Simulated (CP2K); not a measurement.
**AlSnSiH7 (SMILES [SiH3][AlH][SnH3]): revPBE-D3(BJ)/TZV2P-MOLOPT-PBE-GTH (core potential)**

What is the energy change on altering one bond length of AlSnSiH7 at revPBE-D3(BJ)/TZV2P-MOLOPT-PBE-GTH (core potential)? 

The results are computed with CP2K 2026.2.

6 further runs of the same task are left out: 1 that didn't finish, 5 set aside as unsound or not needed. Runs told in other sessions of the task aren't counted.

**1. The structure to begin with**

AlSnSiH7: 10 atoms, total charge 0, spin state singlet. As SMILES, `[SiH3][AlH][SnH3]`. The coordinates come from a PBE0-D4/def2-TZVP relaxation.

Bond lengths: Si1–Al2 2.456 Å, Al2–Sn3 2.662 Å, Si1–H4 1.492 Å, Si1–H5 1.489 Å, Si1–H6 1.492 Å, Al2–H7 1.590 Å, Sn3–H8 1.713 Å, Sn3–H9 1.712 Å, Sn3–H10 1.713 Å. Some angles: Si1–Al2–Sn3 119.8°, Si1–Al2–H7 121.6°, Sn3–Al2–H7 118.6°, Al2–Si1–H4 109.8°, Al2–Si1–H5 114.3°, Al2–Si1–H6 109.8°, Al2–Sn3–H8 112.0°, Al2–Sn3–H9 113.4°, Al2–Sn3–H10 111.9°, H4–Si1–H5 107.9°.

**2. The energy at revPBE-D3(BJ)/TZV2P-MOLOPT-PBE-GTH (core potential)**

mol.inp

```
&GLOBAL
   PROJECT mol
   RUN_TYPE ENERGY
   PRINT_LEVEL MEDIUM
&END GLOBAL

&FORCE_EVAL
   METHOD QS
   &DFT
      BASIS_SET_FILE_NAME BASIS_MOLOPT_UZH
      POTENTIAL_FILE_NAME POTENTIAL_UZH
      # Quickstep
      &QS
         METHOD GPW
         EPS_DEFAULT 1.0E-10
      &END QS
      # real-space grids
      &MGRID
         CUTOFF 400
         REL_CUTOFF 50
         NGRIDS 4
      &END MGRID
      &POISSON
         PERIODIC NONE
         POISSON_SOLVER MULTIPOLE
      &END POISSON
      &SCF
         SCF_GUESS ATOMIC
         EPS_SCF 1.0E-06
         MAX_SCF 40
         &OT
            MINIMIZER DIIS
            PRECONDITIONER FULL_ALL
         &END OT
         &OUTER_SCF
            EPS_SCF 1.0E-06
            MAX_SCF 5
         &END OUTER_SCF
      &END SCF
      &XC
         &XC_FUNCTIONAL
            &PBE
               PARAMETRIZATION REVPBE
            &END PBE
         &END XC_FUNCTIONAL
         &VDW_POTENTIAL
            POTENTIAL_TYPE PAIR_POTENTIAL
            &PAIR_POTENTIAL
               TYPE DFTD3(BJ)
               PARAMETER_FILE_NAME dftd3.dat
               REFERENCE_FUNCTIONAL revPBE
               R_CUTOFF 15
            &END PAIR_POTENTIAL
         &END VDW_POTENTIAL
      &END XC
      &PRINT
         &MOMENTS
            PERIODIC F
            REFERENCE COM
            MAX_MOMENT 1
         &END MOMENTS
         &MO_CUBES
            NLUMO 1
            NHOMO -1
            WRITE_CUBE F
         &END MO_CUBES
         &HIRSHFELD OFF
         &END HIRSHFELD
      &END PRINT
   &END DFT
   &SUBSYS
      &CELL
         ABC 12.2 11.5 11.5
         PERIODIC NONE
      &END CELL
      &COORD
         SCALED T
         Si   0.35743033   0.62218696   0.40692174
         Al   0.55075000   0.56559565   0.42566957
         Sn   0.61410246   0.43430870   0.60405217
         H    0.28719262   0.51613478   0.40095652
         H    0.33298770   0.69484783   0.30288696
         H    0.32243852   0.68855217   0.51204348
         H    0.64028279   0.60545652   0.33338261
         H    0.71280738   0.50121304   0.68622609
         H    0.50956148   0.39971739   0.69711304
         H    0.66964344   0.30515217   0.55885217
      &END COORD
      &KIND Si
         BASIS_SET TZV2P-MOLOPT-PBE-GTH-q4
         POTENTIAL GTH-PBE-q4
      &END KIND
      &KIND Al
         BASIS_SET TZV2P-MOLOPT-PBE-GTH-q3
         POTENTIAL GTH-PBE-q3
      &END KIND
      &KIND Sn
         BASIS_SET TZV2P-MOLOPT-PBE-GTH-q14
         POTENTIAL GTH-PBE-q14
      &END KIND
      &KIND H
         BASIS_SET TZV2P-MOLOPT-PBE-GTH-q1
         POTENTIAL GTH-PBE-q1
      &END KIND
   &END SUBSYS
&END FORCE_EVAL
```

Started as:

```
$ OMP_NUM_THREADS=1 cp2k.psmp mol.inp > mol.out
```

Log:

```text
CP2K| version string:                                       CP2K version 2026.2
[...]
 GLOBAL| Method name                                                        CP2K
[...]
 GLOBAL| Run type                                                         ENERGY
[...]
 DFT| Spin restricted Kohn-Sham (RKS) calculation                            RKS
 DFT| Multiplicity                                                             1
[...]
 DFT| Charge                                                                   0
[...]
 FUNCTIONAL| PBE:
[...]
 QS| Method:                                                                 GPW
[...]
 QS| Density cutoff [a.u.]:                                                200.0
[...]
 QS| Relative density cutoff [a.u.]:                                        25.0
[...]
                             - Atoms:                                         10
[...]
                             - Spherical basis functions:                    197
[...]
 Number of electrons:                                                         28
[...]
     1 OT DIIS     0.15E+00    2.0     0.18756207       -73.5164903184 -7.35E+01
[...]
     3 OT DIIS     0.15E+00    2.1     0.00000025       -77.6407935946 -3.45E-10
  *** SCF run converged in     3 steps ***
[...]
  Overlap energy of the core charge distribution:               0.00000008652580
  Self energy of the core charge distribution:               -133.10024726907236
  Core Hamiltonian energy:                                     38.42710953815796
  Hartree energy:                                              29.66346064034153
  Exchange-correlation energy:                                -12.61515572013530
  Dispersion energy:                                           -0.01596087042184
  Total energy:                                               -77.64079359460420
[...]
                     Mulliken Population Analysis
 #  Atom  Element  Kind  Atomic population                           Net charge
       1     Si       1          3.755338                              0.244662
       2     Al       2          2.720112                              0.279888
       3     Sn       3         13.839916                              0.160084
       4     H        4          1.082529                             -0.082529
       5     H        4          1.084939                             -0.084939
       6     H        4          1.082374                             -0.082374
       7     H        4          1.124743                             -0.124743
       8     H        4          1.105008                             -0.105008
       9     H        4          1.100606                             -0.100606
      10     H        4          1.104436                             -0.104436
 # Total charge                             28.000000                 -0.000000
[...]
  Dipole moment [Debye]
    X= -0.1299055E+00 Y=  0.3781461E+00 Z= -0.5414202E+00  Total=      0.6730570
[...]
 HOMO - LUMO gap [eV] :    3.046223
 ENERGY| Total FORCE_EVAL ( QS ) energy [hartree]            -77.640793594604204
[...]
```

It took 94 s on 1 thread of Arm Neoverse V2, shared host; peak memory 1.2 GiB.

**3. The distorted shape at the same level**

run.inp

```
&GLOBAL
 PROJECT run
 RUN_TYPE ENERGY
 PRINT_LEVEL MEDIUM
&END GLOBAL
&FORCE_EVAL
 METHOD QS
 &DFT
  BASIS_SET_FILE_NAME BASIS_MOLOPT_UZH
  POTENTIAL_FILE_NAME POTENTIAL_UZH
  &QS
   METHOD GPW
   EPS_DEFAULT 1.0E-10
  &END QS
  &MGRID
   CUTOFF 400
   REL_CUTOFF 50
   NGRIDS 4
  &END MGRID
  &POISSON
   PERIODIC NONE
   POISSON_SOLVER MULTIPOLE
  &END POISSON
  &SCF
   SCF_GUESS ATOMIC
   EPS_SCF 1.0E-06
   MAX_SCF 100
   ADDED_MOS 10
   &DIAGONALIZATION
    ALGORITHM STANDARD
   &END DIAGONALIZATION
   &MIXING
    METHOD BROYDEN_MIXING
    ALPHA 0.3
    NBUFFER 8
   &END MIXING
  &END SCF
  &XC
   &XC_FUNCTIONAL
    &PBE
     PARAMETRIZATION REVPBE
    &END PBE
   &END XC_FUNCTIONAL
   &VDW_POTENTIAL
    POTENTIAL_TYPE PAIR_POTENTIAL
    &PAIR_POTENTIAL
     TYPE DFTD3(BJ)
     PARAMETER_FILE_NAME dftd3.dat
     REFERENCE_FUNCTIONAL revPBE
     R_CUTOFF 15
    &END PAIR_POTENTIAL
   &END VDW_POTENTIAL
  &END XC
  &PRINT
   &MOMENTS
    PERIODIC F
    REFERENCE COM
    MAX_MOMENT 1
   &END MOMENTS
   &MO ON
    ENERGIES T
    OCCUPATION_NUMBERS T
    NDIGITS 6
    &EACH
     QS_SCF 0
    &END EACH
    ADD_LAST NUMERIC
   &END MO
   &HIRSHFELD OFF
   &END HIRSHFELD
  &END PRINT
 &END DFT
 &SUBSYS
  &CELL
   ABC 12.2 12.7 11.5
   PERIODIC NONE
  &END CELL
  &COORD
   Si     4.352904     8.349284     4.679600
   Al     6.711403     7.698484     4.895200
   Sn     7.484303     6.188684     6.946600
   H      3.496003     7.129684     4.611000
   H      4.054703     9.184884     3.483200
   H      3.926003     9.112484     5.888500
   H      7.803703     8.156884     3.833900
   H      8.688504     6.958084     7.891600
   H      6.208904     5.790884     8.016800
   H      8.703996     3.515116     6.010950
  &END COORD
  &KIND Si
   BASIS_SET TZV2P-MOLOPT-PBE-GTH-q4
   POTENTIAL GTH-PBE-q4
  &END KIND
  &KIND Al
   BASIS_SET TZV2P-MOLOPT-PBE-GTH-q3
   POTENTIAL GTH-PBE-q3
  &END KIND
  &KIND Sn
   BASIS_SET TZV2P-MOLOPT-PBE-GTH-q14
   POTENTIAL GTH-PBE-q14
  &END KIND
  &KIND H
   BASIS_SET TZV2P-MOLOPT-PBE-GTH-q1
   POTENTIAL GTH-PBE-q1
  &END KIND
 &END SUBSYS
&END FORCE_EVAL
```

Started as:

```
$ OMP_NUM_THREADS=1 cp2k.psmp run.inp > run.out
```

Log:

```text
CP2K| version string:                                       CP2K version 2026.2
[...]
 GLOBAL| Method name                                                        CP2K
[...]
 GLOBAL| Run type                                                         ENERGY
[...]
 DFT| Spin restricted Kohn-Sham (RKS) calculation                            RKS
 DFT| Multiplicity                                                             1
[...]
 DFT| Charge                                                                   0
[...]
 FUNCTIONAL| PBE:
[...]
 QS| Method:                                                                 GPW
[...]
 QS| Density cutoff [a.u.]:                                                200.0
[...]
 QS| Relative density cutoff [a.u.]:                                        25.0
[...]
                             - Atoms:                                         10
[...]
                             - Spherical basis functions:                    197
[...]
 Number of electrons:                                                         28
[...]
     1 NoMix/Diag. 0.30E+00    2.4     1.27964541       -77.0186352290 -7.70E+01
[...]
    24 Broy./Diag. 0.30E+00    2.6     0.00000058       -77.5470382027  2.65E-06
  *** SCF run converged in    24 steps ***
[...]
  Overlap energy of the core charge distribution:               0.00000006625599
  Self energy of the core charge distribution:               -133.10024726907236
  Core Hamiltonian energy:                                     38.28885082003469
  Hartree energy:                                              29.78618535080042
  Exchange-correlation energy:                                -12.50546142986235
  Dispersion energy:                                           -0.01636574085500
  Total energy:                                               -77.54703820269862
[...]
                     Mulliken Population Analysis
 #  Atom  Element  Kind  Atomic population                           Net charge
       1     Si       1          3.741223                              0.258777
       2     Al       2          2.710329                              0.289671
       3     Sn       3         13.885658                              0.114342
       4     H        4          1.078826                             -0.078826
       5     H        4          1.080904                             -0.080904
       6     H        4          1.082140                             -0.082140
       7     H        4          1.118234                             -0.118234
       8     H        4          1.094395                             -0.094395
       9     H        4          1.089686                             -0.089686
      10     H        4          1.118605                             -0.118605
 # Total charge                             28.000000                 -0.000000
[...]
  Dipole moment [Debye]
    X= -0.1288506E+01 Y=  0.2456611E+01 Z= -0.1531125E+00  Total=      2.7782423
 ENERGY| Total FORCE_EVAL ( QS ) energy [hartree]            -77.547038202698616
[...]
```

Run time: 66 s. Hardware: 1 thread of Arm Neoverse V2, shared host; peak memory 2.4 GiB.

**4. Results**

At revPBE-D3(BJ)/TZV2P-MOLOPT-PBE-GTH (core potential):

```
                                                           quantity          value
                                          first shape: total energy   -77.64079 Eh
                                         first shape: dipole moment         0.67 D
                                           first shape: HOMO energy       -6.18 eV
                                           first shape: LUMO energy       -3.13 eV
                                         first shape: HOMO–LUMO gap        3.05 eV
                                     first shape: dispersion energy  -41.91 kJ/mol
                                      distorted shape: total energy   -77.54704 Eh
                                     distorted shape: dipole moment         2.78 D
                                       distorted shape: HOMO energy       -5.66 eV
                                       distorted shape: LUMO energy       -4.06 eV
                                     distorted shape: HOMO–LUMO gap        1.60 eV
                                 distorted shape: dispersion energy  -42.97 kJ/mol
energy change with the Sn3–H10 bond stretched from 1.713 to 3.084 Å       2.551 eV
```

One bond (distorted shape) is far stretched, which a spin-restricted single reference describes badly; a broken-symmetry solution may lie lower. With the Sn3–H10 bond stretched from 1.713 to 3.084 Å the energy rises by 2.55 eV (246 kJ/mol). The first shape isn't relaxed at this level, so the change isn't measured from a minimum. A restricted reference can't describe the breaking bond well at this length.
